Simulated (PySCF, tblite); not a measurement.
**C5H14OSeSi: geometry, infrared bands and NMR shifts**

Aim: predict the infrared bands and NMR shifts of C5H14OSeSi (`C[Se]CC(C)(C)[SiH2]O`).

The runs use tblite 0.8.0 and PySCF 2.14.0, with density-fitted response routines of our own; the level of theory stands in each step. All values are computed, except where a source is named. Atoms count from 0, in the outputs and in this text.

### 1 The starting structure

22 atoms, charge 0, multiplicity 1; geometry from: force field or distance geometry start.

Bonds of the start (Å): C0–Se1 1.96, Se1–C2 1.91, C2–C3 1.52, C3–C4 1.51, C3–C5 1.50, C3–Si6 1.89, Si6–O7 1.73, C0–H8 1.11, C0–H9 1.11, C0–H10 1.12, C2–H11 1.13, C2–H12 1.11, C4–H13 1.09, C4–H14 1.13, C4–H15 1.11, C5–H16 1.12, C5–H17 1.12, C5–H18 1.12, Si6–H19 1.47, Si6–H20 1.47, O7–H21 0.99.

### 2 Relaxing the molecule with GFN2-xTB

What the job is given:

```
{"job": {"kind": "relax", "xc": "GFN2-xTB", "basis": "xTB"}, "charge": 0, "multiplicity": 1}
C      3.710200    -0.147900     0.490800
Se     1.998500     0.698800     0.921800
C      0.624500    -0.430800     0.221300
C     -0.670700     0.312400    -0.071800
C     -1.279700     0.945300     1.156900
C     -0.509800     1.295100    -1.199600
Si    -1.869500    -1.009800    -0.684500
O     -2.921000    -1.504800     0.601500
H      4.409500     0.570100     0.018300
H      4.145700    -0.667100     1.371000
H      3.518500    -0.946800    -0.271700
H      0.988000    -0.775800    -0.787100
H      0.453100    -1.348800     0.813200
H     -1.133100     0.379900     2.078300
H     -0.953900     2.026900     1.260700
H     -2.376800     0.997000     0.989100
H     -0.800800     2.324000    -0.868800
H      0.541400     1.313500    -1.585000
H     -1.179900     1.015100    -2.049000
H     -1.052100    -2.155000    -1.116600
H     -2.613700    -0.387600    -1.784100
H     -3.038700    -2.484400     0.494500
```

The run is started by

```
> OMP_NUM_THREADS=1 python probes_run.py task.json out
```

The driver reads the jobs from task.json and runs them one after another.

Standard output:

```text
step      E/eV     max force
  0    -729.76190    2.831
  1    -730.12649    1.534
  2    -730.23368    0.922
  3    -730.27688    0.722
  4    -730.35177    0.529
  5    -730.37555    0.525
  6    -730.43578    0.360
  7    -730.45965    0.335
  8    -730.47991    0.253
  9    -730.49543    0.275
 10    -730.51148    0.252
 11    -730.52395    0.230
 12    -730.53371    0.229
 13    -730.54296    0.222
 14    -730.55338    0.205
 15    -730.56406    0.211
 16    -730.57298    0.160
 17    -730.58012    0.194
 18    -730.58697    0.223
 19    -730.59432    0.166
 20    -730.60120    0.164
 21    -730.60769    0.175
 22    -730.61382    0.241
 23    -730.61951    0.266
 24    -730.62378    0.166
 25    -730.62744    0.134
 26    -730.63013    0.128
 27    -730.63267    0.151
 28    -730.63608    0.141
 29    -730.63928    0.125
 30    -730.64249    0.124
 31    -730.64537    0.127
 32    -730.64792    0.122
 33    -730.65031    0.114
 34    -730.65279    0.132
 35    -730.65541    0.143
 36    -730.65789    0.136
 37    -730.65955    0.159
 38    -730.66152    0.104
 39    -730.66322    0.122
 40    -730.66528    0.108
 41    -730.66658    0.105
 42    -730.66847    0.101
 43    -730.66985    0.091
 44    -730.67107    0.076
 45    -730.67209    0.073
 46    -730.67314    0.075
 47    -730.67426    0.099
 48    -730.67545    0.087
 49    -730.67666    0.083
 50    -730.67792    0.081
 51    -730.67933    0.085
 52    -730.68100    0.117
 53    -730.68312    0.118
 54    -730.68571    0.116
 55    -730.68869    0.124
 56    -730.69179    0.174
 57    -730.69612    0.226
 58    -730.70080    0.207
 59    -730.70463    0.147
 60    -730.70614    0.181
 61    -730.70964    0.088
 62    -730.71151    0.084
 63    -730.71478    0.110
 64    -730.71699    0.140
 65    -730.71913    0.134
 66    -730.72201    0.125
 67    -730.72510    0.128
 68    -730.72892    0.144
 69    -730.73169    0.141
 70    -730.73410    0.135
 71    -730.73618    0.120
 72    -730.73889    0.106
 73    -730.74130    0.120
 74    -730.74358    0.106
 75    -730.74482    0.089
 76    -730.74576    0.064
 77    -730.74709    0.098
 78    -730.74879    0.127
 79    -730.75045    0.106
 80    -730.75187    0.082
 81    -730.75355    0.083
 82    -730.75523    0.105
 83    -730.75712    0.109
 84    -730.75853    0.077
 85    -730.75948    0.069
 86    -730.76015    0.058
 87    -730.76093    0.074
 88    -730.76175    0.061
 89    -730.76242    0.046
 90    -730.76280    0.032
 91    -730.76309    0.033
 92    -730.76345    0.047
 93    -730.76398    0.065
 94    -730.76468    0.062
 95    -730.76546    0.062
 96    -730.76624    0.067
 97    -730.76711    0.067
 98    -730.76820    0.079
 99    -730.76967    0.131
100    -730.77176    0.169
101    -730.77450    0.174
102    -730.77994    0.216
103    -730.78595    0.250
104    -730.79345    0.331
105    -730.79899    0.369
106    -730.80799    0.160
107    -730.81425    0.168
108    -730.82393    0.503
109    -730.83517    0.250
110    -730.84263    0.181
111    -730.84151    0.663
112    -730.85838    0.215
113    -730.86251    0.123
114    -730.86729    0.221
115    -730.87020    0.119
116    -730.87332    0.097
117    -730.87721    0.117
118    -730.87973    0.172
119    -730.88132    0.135
120    -730.88346    0.098
121    -730.88524    0.078
122    -730.88679    0.100
123    -730.88782    0.093
124    -730.88865    0.066
125    -730.88961    0.066
126    -730.89084    0.077
127    -730.89193    0.064
128    -730.89274    0.070
129    -730.89342    0.060
130    -730.89420    0.059
131    -730.89499    0.077
132    -730.89569    0.051
133    -730.89629    0.040
134    -730.89678    0.042
135    -730.89721    0.057
136    -730.89755    0.041
137    -730.89776    0.032
138    -730.89790    0.025
139    -730.89805    0.038
140    -730.89825    0.045
141    -730.89849    0.036
142    -730.89871    0.026
143    -730.89885    0.022
144    -730.89893    0.022
145    -730.89900    0.017
146    -730.89906    0.017
147    -730.89911    0.018
148    -730.89918    0.025
149    -730.89925    0.024
150    -730.89933    0.018
151    -730.89941    0.019
152    -730.89948    0.019
153    -730.89954    0.019
154    -730.89960    0.014
155    -730.89964    0.016
156    -730.89969    0.020
157    -730.89974    0.018
158    -730.89981    0.015
159    -730.89987    0.015
160    -730.89993    0.017
161    -730.89999    0.019
162    -730.90004    0.018
163    -730.90010    0.019
164    -730.90019    0.019
165    -730.90031    0.021
166    -730.90044    0.023
167    -730.90055    0.020
168    -730.90064    0.023
169    -730.90071    0.023
170    -730.90077    0.018
171    -730.90084    0.016
172    -730.90089    0.015
173    -730.90094    0.013
174    -730.90098    0.012
175    -730.90102    0.016
176    -730.90108    0.019
177    -730.90114    0.016
178    -730.90120    0.015
179    -730.90125    0.016
180    -730.90132    0.016
181    -730.90142    0.019
182    -730.90155    0.028
183    -730.90172    0.036
184    -730.90190    0.035
185    -730.90206    0.022
186    -730.90217    0.017
187    -730.90223    0.013
188    -730.90226    0.011
189    -730.90227    0.009
```

Step by step: (not every step is listed)

```tsv
step	energy from step 0 (eV)	largest force (eV/Å)
0	0.0000	2.8312
1	-0.3646	1.5341
2	-0.4718	0.9222
3	-0.5150	0.7218
4	-0.5899	0.5294
5	-0.6137	0.5254
6	-0.6739	0.3600
7	-0.6978	0.3349
8	-0.7180	0.2529
25	-0.8655	0.1343
42	-0.9066	0.1012
59	-0.9427	0.1469
76	-0.9839	0.0639
93	-1.0021	0.0649
110	-1.0807	0.1814
127	-1.1300	0.0641
144	-1.1370	0.0220
161	-1.1381	0.0193
178	-1.1393	0.0150
184	-1.1400	0.0353
185	-1.1402	0.0218
186	-1.1403	0.0168
187	-1.1403	0.0131
188	-1.1404	0.0115
189	-1.1404	0.0093
```

Distances of close pairs at the start and the end, largest changes first:

```tsv
bond	before (Å)	after (Å)	change (Å)
Si6–O7	1.733	1.625	-0.108
Se1–C2	1.912	1.990	+0.078
C4–H14	1.134	1.094	-0.041
O7–H21	0.992	0.953	-0.039
C2–H11	1.126	1.093	-0.033
C0–H10	1.121	1.088	-0.033
C5–H17	1.120	1.088	-0.031
C5–H18	1.118	1.088	-0.030
```

The final coordinates are the input of the step that follows.

### 3 Infrared spectrum with GFN2-xTB

What the job is given:

```
{"job": {"kind": "ir", "xc": "GFN2-xTB", "basis": "xTB"}, "charge": 0, "multiplicity": 1}
C      3.498803    -0.222111     0.709621
Se     2.021844     1.047355     0.695695
C      0.652990    -0.275366     0.115730
C     -0.705448     0.316137    -0.208444
C     -1.244535     1.061457     1.010086
C     -0.582193     1.287464    -1.378735
Si    -1.895452    -1.107295    -0.683176
O     -1.872939    -2.097363     0.605304
H      4.379454     0.302863     1.067821
H      3.259007    -1.045339     1.378604
H      3.669292    -0.589134    -0.299985
H      1.088347    -0.767581    -0.757512
H      0.580488    -0.996326     0.932698
H     -1.342314     0.389309     1.859565
H     -0.554527     1.864376     1.284138
H     -2.216727     1.501795     0.799171
H      0.095520     2.101611    -1.112785
H     -0.187188     0.787806    -2.261171
H     -1.549373     1.715466    -1.632133
H     -1.424616    -1.818258    -1.874545
H     -3.239589    -0.577352    -0.913416
H     -2.441255    -2.860129     0.662617
```

Standard output:

```text
mode    cm-1     km/mol
  1      24.3      2.55
  2      53.5      0.20
  3      83.2      0.03
  4     109.1      1.42
  5     140.5      0.07
  6     151.6      0.53
  7     190.8      0.92
  8     202.4      1.45
  9     241.8      1.13
 10     264.5      1.84
 11     271.0     44.47
 12     284.0     57.59
 13     344.4      1.38
 14     383.2      2.08
 15     396.5      1.32
 16     527.7     99.61
 17     576.4     21.06
 18     591.8     18.64
 19     609.4     36.91
 20     673.3     15.79
 21     733.5    283.25
 22     796.0     13.93
 23     817.5    405.90
 24     830.2      7.56
 25     872.8     16.96
 26     886.2      4.76
 27     894.0     69.51
 28     901.8    147.26
 29     972.1      1.00
 30    1002.7      7.78
 31    1019.9      1.86
 32    1077.8      0.18
 33    1160.7      3.42
 34    1223.9     36.18
 35    1235.1     37.60
 36    1245.1      0.64
 37    1289.3     15.81
 38    1405.8      4.92
 39    1418.5      5.82
 40    1435.4      6.58
 41    1441.2      3.26
 42    1441.9      3.83
 43    1489.3      0.50
 44    1491.7      0.64
 45    1502.2      7.44
 46    1505.4      3.82
 47    2236.4    434.40
 48    2273.3    204.21
 49    2935.1     31.65
 50    2949.8     17.74
 51    2956.9     52.44
 52    2975.0     61.81
 53    2999.2     13.80
 54    3005.2     19.44
 55    3019.8     25.20
 56    3024.5     36.23
 57    3030.9     44.04
 58    3032.4     29.12
 59    3037.0     12.77
 60    3669.4     17.45
```

Which atoms move in the most intense modes:

```tsv
cm⁻¹	km/mol	atoms
528	99.6	H19 35 %, H20 30 %, Si6 18 %
734	283.2	H21 33 %, H19 30 %, H20 27 %
818	405.9	H21 31 %, H19 23 %, H20 23 %
894	69.5	O7 26 %, Si6 16 %
902	147.3	O7 26 %, Si6 24 %
2236	434.4	H19 70 %, H20 26 %
2273	204.2	H20 71 %, H19 27 %
2975	61.8	H16 91 %
```

### 4 NMR shieldings: PBE0/pcSseg-1

The job, as its differences from that of step 3:

```diff
@@ -1,2 +1,2 @@
-{"job": {"kind": "ir", "xc": "GFN2-xTB", "basis": "xTB"}, "charge": 0, "multiplicity": 1}
+{"job": {"kind": "nmr", "xc": "PBE0", "basis": "pcSseg-1"}, "charge": 0, "multiplicity": 1}
 C      3.498803    -0.222111     0.709621
```

Level: GIAO PBE0/pcSseg-1 NMR shielding, non-relativistic, gas phase.

Standard output:

```text
coarse grid: 79432 points
cycle   1  E = -2964.1051489523  dE = -3.531e-01  |g| = 1.012e+00  |ddm| = 4.174e+00
cycle   2  E = -2963.9734166478  dE =  1.317e-01  |g| = 1.203e+00  |ddm| = 1.728e+00
cycle   3  E = -2964.2251012495  dE = -2.517e-01  |g| = 2.248e-01  |ddm| = 1.336e+00
cycle   4  E = -2964.2335395196  dE = -8.438e-03  |g| = 5.111e-02  |ddm| = 2.066e-01
cycle   5  E = -2964.2339858642  dE = -4.463e-04  |g| = 1.391e-02  |ddm| = 4.852e-02
cycle   6  E = -2964.2340335299  dE = -4.767e-05  |g| = 2.553e-03  |ddm| = 1.454e-02
cycle   7  E = -2964.2340347932  dE = -1.263e-06  |g| = 9.755e-04  |ddm| = 3.028e-03
final grid: 167456 points
cycle   8  E = -2964.2341106444  dE = -3.550e-08  |g| = 1.258e-03  |ddm| = 4.067e-03
cycle   9  E = -2964.2341103494  dE =  2.950e-07  |g| = 1.649e-03  |ddm| = 2.507e-03
cycle  10  E = -2964.2341110378  dE = -6.884e-07  |g| = 1.340e-04  |ddm| = 1.448e-03
cycle  11  E = -2964.2341110424  dE = -4.612e-09  |g| = 1.485e-05  |ddm| = 1.419e-04
cycle  12  E = -2964.2341110424  dE = -4.411e-11  |g| = 7.580e-06  |ddm| = 2.336e-05
converged SCF energy = -2964.2341110424

GIAO shielding tensors (ppm)
atom      isotropic    diamagn.    paramagn.     s11        s22        s33       span
  0 C      172.579     247.628     -75.048    157.989    170.748    189.002     31.013
  1 Se    1778.263    2999.924   -1221.661   1517.525   1579.949   2237.313    719.788
  2 C      136.880     251.022    -114.142     92.245    151.368    167.027     74.782
  3 C      161.152     248.052     -86.900    155.101    161.779    166.574     11.473
  4 C      160.584     248.136     -87.551    147.537    150.766    183.450     35.913
  5 C      162.949     248.072     -85.123    145.535    155.664    187.647     42.112
  6 Si     361.801     880.303    -518.501    327.403    345.662    412.339     84.936
  7 O      325.841     388.099     -62.258    288.847    315.791    372.884     84.037
  8 H       29.943      27.973       1.971     23.824     26.321     39.685     15.861
  9 H       29.722      29.782      -0.060     23.363     27.396     38.406     15.043
 10 H       29.723      29.820      -0.097     23.238     27.393     38.538     15.300
 11 H       29.176      34.653      -5.478     22.426     30.590     34.510     12.084
 12 H       28.154      33.832      -5.679     20.817     29.279     34.364     13.548
 13 H       30.099      31.034      -0.935     26.259     27.771     36.267     10.008
 14 H       30.369      31.371      -1.002     24.155     32.554     34.399     10.244
 15 H       30.809      31.134      -0.324     26.548     27.803     38.077     11.529
 16 H       29.950      31.085      -1.135     24.090     31.742     34.018      9.928
 17 H       30.883      31.383      -0.500     27.283     27.523     37.841     10.558
 18 H       31.021      31.081      -0.060     26.614     28.312     38.138     11.524
 19 H       26.912      30.300      -3.388     23.429     25.573     31.733      8.304
 20 H       26.911      30.051      -3.140     23.294     25.437     32.002      8.708
 21 H       30.837      29.813       1.025     21.726     24.301     46.484     24.758
```

Run time: 95 s. Hardware: 1 thread of Arm Neoverse V1, shared host; peak memory 1 GiB.

The references, computed at this level on geometries of the same kind, shield at (ppm): ¹H TMS 31.72, ¹³C TMS 186.9, ²⁹Si TMS 349.2, ¹⁷O H2O 336.1, ⁷⁷Se Me2Se 1758. Their shielding less the atom's gives the shift. The references are single molecules in the gas phase, so shifts against H2O, NH3, PH3, H3PO4 or CFCl3 are not on the usual liquid scales and can be off by tens of ppm. Atoms listed in one row are averaged.

```tsv
atoms	environment	σ (ppm)	δ (ppm)
C2	sp3 CH2 bonded to Se	136.9	50.0
C3	fully substituted sp3 carbon bonded to Si	161.2	25.8
C4, C5	methyl carbon	161.8	25.2
C0	methyl carbon bonded to Se	172.6	14.3
H19, H20	hydrogen on a silicon bonded to C, O	26.91	4.81
H11, H12	hydrogen on an sp3 CH2 bonded to Se	28.66	3.05
H8, H9, H10	hydrogen on a methyl carbon bonded to Se	29.80	1.92
H13, H14, H15, H16, H17, H18	hydrogen on a methyl carbon	30.52	1.20
H21	hydrogen on an oxygen bonded to Si	30.84	0.88
Se1	selenium bonded to 2 C	1778	-20
Si6	silicon bonded to C, O, 2 H	361.8	-12.6
O7	oxygen bonded to Si, H	325.8	10.2
```

Charges from the same density, by scheme (e):

```tsv
atoms	Mulliken	IAO	Hirshfeld	ESP fit
C0	-0.33	-0.54	-0.14	-0.53
Se1	-0.16	0.09	0.03	-0.08
C2	-0.18	-0.35	-0.09	-0.91
C3	-0.75	-0.21	-0.06	0.50
C4, C5	-0.16	-0.41	-0.12	-0.52
Si6	0.86	1.00	0.39	0.59
O7	-0.55	-0.79	-0.30	-0.77
```

Mayer bond orders: C0–Se1 1.03, Se1–C2 0.98, C2–C3 1.01, C3–C4 1.00, C3–C5 1.00, C3–Si6 0.84, Si6–O7 1.03.

### 5 What came out

| quantity | value |
| --- | --- |
| strongest single infrared mode (GFN2-xTB) | 2236 cm⁻¹, 434 km/mol |
| zero-point energy (GFN2-xTB) | 110.6 kcal/mol |
| ¹³C shifts against TMS (PBE0/pcSseg-1, means over atoms taken as alike) | 50.0, 25.8, 25.2, 14.3 ppm |
| ¹H shifts against TMS (PBE0/pcSseg-1, means over atoms taken as alike) | 4.81, 3.05, 1.92, 1.20, 0.88 ppm |
| ⁷⁷Se shifts against Me2Se (PBE0/pcSseg-1) | -20 ppm |
| ²⁹Si shifts against TMS (PBE0/pcSseg-1) | -12.6 ppm |
| ¹⁷O shifts against H2O (PBE0/pcSseg-1) | 10.2 ppm |

In words: Over 189 steps the energy fell by 1.140 eV; of the close pairs, Si6–O7 changed most, 1.733 to 1.625 Å. All 60 modes are real, so the xTB geometry is a minimum. The strongest single mode, at 2236 cm⁻¹, moves mainly H19. GFN2-xTB is a fitted tight-binding method: band positions and strengths are rough. Its intensities can rank the bands wrongly. At PBE0/pcSseg-1: The largest span, 720 ppm, is at Se1, where the paramagnetic term is -1222 ppm. Spin-orbit coupling is left out, which matters for shieldings and couplings at and beside the heavy atoms.
